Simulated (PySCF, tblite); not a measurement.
**C₆H₈BFGe: geometry, infrared bands and NMR shifts**

Aim: predict the infrared bands and NMR shifts of C₆H₈BFGe (`F[B]([GeH3])c1ccccc1`).

Programs: tblite 0.8.0 and PySCF 2.14.0, with density-fitted response routines of our own. Each step states its level of theory. These are calculated values for one molecule in the gas phase, unless marked as measured. Atoms are numbered from 0 throughout.

## (1) Starting geometry

17 atoms, charge 0, multiplicity 1; geometry from: force field or distance geometry start.

Bonds of the start (Å): F0–B1 1.45, B1–Ge2 2.04, B1–C3 1.58, C3–C4 1.41, C4–C5 1.40, C5–C6 1.39, C6–C7 1.39, C7–C8 1.40, C8–C3 1.40, Ge2–H9 1.55, Ge2–H10 1.55, Ge2–H11 1.54, C4–H12 1.08, C5–H13 1.08, C6–H14 1.09, C7–H15 1.09, C8–H16 1.08.

## (2) Relaxing the molecule with GFN2-xTB

The job: settings as JSON, then the geometry in Å.

```
{"job": {"kind": "relax", "xc": "GFN2-xTB", "basis": "xTB"}, "charge": 0, "multiplicity": 1}
F      1.763200    -1.958600    -1.353800
B      1.499400    -0.783400    -0.548100
Ge     3.107900     0.224600     0.191300
C      0.017700    -0.337500    -0.251300
C     -0.265500     0.783600     0.552700
C     -1.594400     1.157400     0.790500
C     -2.639900     0.412100     0.255300
C     -2.362700    -0.710200    -0.520300
C     -1.040900    -1.095400    -0.774600
H      3.034700     0.233900     1.741100
H      3.055900     1.684100    -0.338800
H      4.402900    -0.462300    -0.278500
H      0.524700     1.385100     0.981600
H     -1.797000     2.028000     1.397600
H     -3.668400     0.708100     0.454300
H     -3.186800    -1.293500    -0.925800
H     -0.857800    -1.964100    -1.383000
```

Command:

```
$ OMP_NUM_THREADS=1 python probes_run.py task.json out
```

This one command runs all jobs of the session in turn.

The program printed:

```text
step      E/eV     max force
  0    -675.23077    3.003
  1    -675.42877    1.798
  2    -675.49365    2.575
  3    -675.55599    0.654
  4    -675.59626    0.412
  5    -675.63036    0.401
  6    -675.63662    0.261
  7    -675.64669    0.286
  8    -675.65122    0.278
  9    -675.65634    0.151
 10    -675.65888    0.125
 11    -675.66133    0.126
 12    -675.66271    0.096
 13    -675.66353    0.072
 14    -675.66404    0.060
 15    -675.66448    0.064
 16    -675.66488    0.055
 17    -675.66520    0.050
 18    -675.66543    0.054
 19    -675.66565    0.048
 20    -675.66585    0.035
 21    -675.66600    0.032
 22    -675.66609    0.018
 23    -675.66613    0.015
 24    -675.66615    0.014
 25    -675.66618    0.013
 26    -675.66621    0.016
 27    -675.66624    0.014
 28    -675.66627    0.014
 29    -675.66629    0.011
 30    -675.66630    0.009
```

Step by step:

```tsv
step	energy from step 0 (eV)	largest force (eV/Å)
0	0.0000	3.0028
1	-0.1980	1.7980
2	-0.2629	2.5755
3	-0.3252	0.6544
4	-0.3655	0.4121
5	-0.3996	0.4010
6	-0.4058	0.2611
7	-0.4159	0.2858
8	-0.4204	0.2776
9	-0.4256	0.1512
10	-0.4281	0.1251
11	-0.4306	0.1259
12	-0.4319	0.0956
13	-0.4328	0.0716
14	-0.4333	0.0599
15	-0.4337	0.0644
16	-0.4341	0.0546
17	-0.4344	0.0505
18	-0.4347	0.0542
19	-0.4349	0.0484
20	-0.4351	0.0352
21	-0.4352	0.0321
22	-0.4353	0.0185
23	-0.4354	0.0146
24	-0.4354	0.0141
25	-0.4354	0.0132
26	-0.4354	0.0162
27	-0.4355	0.0142
28	-0.4355	0.0137
29	-0.4355	0.0109
30	-0.4355	0.0095
```

Distances of close pairs at the start and the end, largest changes first:

```tsv
bond	before (Å)	after (Å)	change (Å)
F0–B1	1.449	1.324	-0.125
Ge2–H10	1.554	1.498	-0.056
Ge2–H9	1.552	1.498	-0.054
Ge2–H11	1.539	1.494	-0.045
B1–C3	1.576	1.550	-0.026
C4–C5	1.401	1.381	-0.020
C7–C8	1.400	1.382	-0.018
B1–Ge2	2.037	2.026	-0.011
```

The next job starts from the end point, and lists it.

## (3) Harmonic vibrations with GFN2-xTB

The job: settings as JSON, then the geometry in Å.

```
{"job": {"kind": "ir", "xc": "GFN2-xTB", "basis": "xTB"}, "charge": 0, "multiplicity": 1}
F      1.681312    -1.861432    -1.291043
B      1.465557    -0.791412    -0.541412
Ge     3.084052     0.198289     0.168855
C     -0.001108    -0.374647    -0.263045
C     -0.285051     0.750201     0.520441
C     -1.584858     1.137846     0.778618
C     -2.640287     0.405616     0.256383
C     -2.387556    -0.712738    -0.522637
C     -1.085372    -1.096987    -0.778648
H      3.151391     0.298702     1.661964
H      3.173026     1.634400    -0.247852
H      4.417913    -0.360248    -0.206705
H      0.540919     1.321361     0.927880
H     -1.780164     2.009429     1.385972
H     -3.658478     0.706532     0.457015
H     -3.209352    -1.283948    -0.929626
H     -0.888940    -1.968934    -1.386071
```

The program printed:

```text
mode    cm-1     km/mol
  1      40.4      0.00
  2      88.6      0.06
  3      92.1      0.13
  4     105.5      0.51
  5     209.0      3.30
  6     266.9     11.18
  7     286.1     32.39
  8     358.9      0.55
  9     375.8     12.38
 10     401.9     14.70
 11     464.0     53.59
 12     539.6      0.42
 13     587.6      0.73
 14     611.4     15.67
 15     667.2      5.66
 16     739.7     13.13
 17     823.0    553.08
 18     864.3      1.90
 19     873.8      2.00
 20     901.8     97.09
 21     908.9     93.24
 22     909.9     11.20
 23     929.9      0.26
 24     936.1      0.01
 25     986.3      5.03
 26    1083.5      1.24
 27    1119.7      6.07
 28    1167.4     66.84
 29    1181.9      0.35
 30    1201.1     20.01
 31    1251.0    328.81
 32    1280.9      3.09
 33    1315.1      1.09
 34    1418.9      8.25
 35    1461.1     30.74
 36    1566.4      4.09
 37    1592.4     37.61
 38    1989.1    242.96
 39    2052.8    513.76
 40    2077.1    512.36
 41    3030.3     40.90
 42    3072.0      0.31
 43    3077.7     17.45
 44    3084.9     73.63
 45    3090.5     43.15
```

Which atoms move in the most intense modes:

```tsv
cm⁻¹	km/mol	atoms
823	553.1	H10 30 %, H9 30 %, H11 29 %
902	97.1	H11 42 %, H10 21 %, H9 21 %
909	93.2	H9 41 %, H10 41 %, H11 13 %
1251	328.8	B1 51 %, C3 20 %, F0 13 %
1989	243.0	H9 40 %, H10 40 %, H11 20 %
2053	513.8	H10 49 %, H9 49 %
2077	512.4	H11 79 %
3085	73.6	H16 37 %, H13 36 %, H15 17 %
```

## (4) Nuclear shieldings: PBE0/pcSseg-1

Settings changed since step 3:

```diff
@@ -1,2 +1,2 @@
-{"job": {"kind": "ir", "xc": "GFN2-xTB", "basis": "xTB"}, "charge": 0, "multiplicity": 1}
+{"job": {"kind": "nmr", "xc": "PBE0", "basis": "pcSseg-1"}, "charge": 0, "multiplicity": 1}
 F      1.681312    -1.861432    -1.291043
```

Level: GIAO PBE0/pcSseg-1 NMR shielding, non-relativistic, gas phase.

The program printed:

```text
coarse grid: 68752 points
cycle   1  E = -2434.1815494059  dE =  7.077e-01  |g| = 9.494e-01  |ddm| = 4.156e+00
cycle   2  E = -2434.1372641592  dE =  4.429e-02  |g| = 1.050e+00  |ddm| = 1.225e+00
cycle   3  E = -2434.2601042914  dE = -1.228e-01  |g| = 1.589e-01  |ddm| = 7.475e-01
cycle   4  E = -2434.2634778006  dE = -3.374e-03  |g| = 6.065e-02  |ddm| = 1.373e-01
cycle   5  E = -2434.2639975261  dE = -5.197e-04  |g| = 1.020e-02  |ddm| = 5.285e-02
cycle   6  E = -2434.2640174709  dE = -1.994e-05  |g| = 5.306e-03  |ddm| = 1.368e-02
cycle   7  E = -2434.2640251280  dE = -7.657e-06  |g| = 7.496e-04  |ddm| = 5.892e-03
final grid: 146080 points
cycle   8  E = -2434.2639751853  dE =  1.411e-07  |g| = 1.122e-03  |ddm| = 3.438e-03
cycle   9  E = -2434.2639744651  dE =  7.202e-07  |g| = 1.945e-03  |ddm| = 3.314e-03
cycle  10  E = -2434.2639755413  dE = -1.076e-06  |g| = 1.885e-04  |ddm| = 2.051e-03
cycle  11  E = -2434.2639755491  dE = -7.816e-09  |g| = 2.279e-05  |ddm| = 1.817e-04
cycle  12  E = -2434.2639755492  dE = -1.160e-10  |g| = 6.946e-06  |ddm| = 3.080e-05
converged SCF energy = -2434.2639755492

GIAO shielding tensors (ppm)
atom      isotropic    diamagn.    paramagn.     s11        s22        s33       span
  0 F      159.679     468.290    -308.611    -63.969     58.627    484.379    548.348
  1 B       37.448     191.081    -153.633    -26.530     62.008     76.865    103.395
  2 Ge    1730.386    2757.400   -1027.014   1680.775   1731.482   1778.901     98.126
  3 C       43.729     257.008    -213.279    -41.649    -16.149    188.984    230.633
  4 C       38.141     255.040    -216.898    -76.994     18.747    172.670    249.664
  5 C       53.508     253.073    -199.566    -57.943     39.832    178.634    236.578
  6 C       45.609     254.673    -209.064    -67.308     26.530    177.606    244.914
  7 C       53.866     253.886    -200.019    -56.940     39.847    178.693    235.633
  8 C       48.815     252.002    -203.187    -59.429     22.313    183.562    242.991
  9 H       28.331      29.741      -1.410     21.502     23.861     39.631     18.128
 10 H       28.331      29.737      -1.407     21.504     23.856     39.632     18.128
 11 H       28.817      28.890      -0.073     21.881     23.284     41.287     19.406
 12 H       23.426      34.125     -10.699     18.843     21.277     30.159     11.316
 13 H       23.899      30.808      -6.909     20.340     23.965     27.391      7.051
 14 H       23.787      29.334      -5.547     20.588     23.940     26.833      6.245
 15 H       23.939      29.608      -5.668     20.359     24.452     27.007      6.648
 16 H       23.455      31.852      -8.397     19.128     22.714     28.523      9.395
```

It took 82 s on 1 thread of Arm Neoverse N1, shared host; peak memory 0.9 GiB.

The references, computed at this level on geometries of the same kind, shield at (ppm): ¹H TMS 31.72, ¹³C TMS 186.9, ¹⁹F CFCl3 170.9, ¹¹B BF3·OEt2 100.1, ⁷³Ge GeMe4 1331. Their shielding less the atom's gives the shift. The references are single molecules in the gas phase, so shifts against H2O, NH3, PH3, H3PO4 or CFCl3 are not on the usual liquid scales and can be off by tens of ppm. Atoms listed in one row are averaged.

```tsv
atoms	environment	σ (ppm)	δ (ppm)
C4, C8	aromatic CH	43.5	143.4
C3	substituted aromatic carbon	43.7	143.2
C6	aromatic CH	45.6	141.3
C5, C7	aromatic CH	53.7	133.2
H12, H16	hydrogen on an aromatic CH	23.44	8.28
H14	hydrogen on an aromatic CH	23.79	7.93
H13, H15	hydrogen on an aromatic CH	23.92	7.80
H9, H10, H11	hydrogen on a germanium bonded to B	28.49	3.22
F0	fluorine bonded to B	159.7	11.3
B1	boron bonded to C, F, Ge	37.4	62.6
Ge2	germanium bonded to B, 3 H	1730	-399
```

Charges from the same density, by scheme (e):

```tsv
atoms	Mulliken	IAO	Hirshfeld	ESP fit
F0	-0.28	-0.29	-0.12	-0.24
B1	0.62	0.29	0.17	0.36
Ge2	-0.17	0.26	0.20	0.07
C3	-0.32	-0.16	-0.09	-0.02
C4, C8	-0.09	-0.11	-0.03	-0.18
C5, C7	-0.05	-0.15	-0.05	-0.10
C6	-0.07	-0.13	-0.03	-0.14
```

Mayer bond orders: F0–B1 1.12, B1–Ge2 0.90, B1–C3 0.95, C3–C4 1.40, C4–C5 1.46, C5–C6 1.42, C6–C7 1.42, C7–C8 1.46, C8–C3 1.39.

Ring of atoms C3, C4, C5, C6, C7, C8: NICS(0) -7.7, NICS(1) -11.2, NICS(1)zz -27.9 ppm (means of both faces).

## (5) Results

```
                                                               quantity                           value
                              strongest single infrared mode (GFN2-xTB)            823 cm⁻¹, 553 km/mol
                                           zero-point energy (GFN2-xTB)                   73.0 kcal/mol
¹³C shifts against TMS (PBE0/pcSseg-1, means over atoms taken as alike)  143.4, 143.2, 141.3, 133.2 ppm
 ¹H shifts against TMS (PBE0/pcSseg-1, means over atoms taken as alike)      8.28, 7.93, 7.80, 3.22 ppm
                               ¹⁹F shifts against CFCl3 (PBE0/pcSseg-1)                        11.3 ppm
                            ¹¹B shifts against BF3·OEt2 (PBE0/pcSseg-1)                        62.6 ppm
                              ⁷³Ge shifts against GeMe4 (PBE0/pcSseg-1)                        -399 ppm
```

**Reading.** Relaxing lowered the energy by 0.436 eV in 30 steps; the close pair that moved most is F0–B1, from 1.449 to 1.324 Å. No mode is imaginary among the 45: a minimum at this level. The strongest single mode, at 823 cm⁻¹, has its largest shares on H10, H9 and H11 (the list is cut at 3 atoms). Unscaled tight-binding wavenumbers are off by several per cent, some by more. Its intensities can rank the bands wrongly. At PBE0/pcSseg-1: Shielding is most anisotropic at F0 (span 548 ppm, paramagnetic term -309 ppm). NICS(1)zz of -28 ppm above the planar ring from C3 marks a diatropic (aromatic) ring current. Spin-orbit coupling is left out, which matters for shieldings and couplings at and beside the heavy atoms.
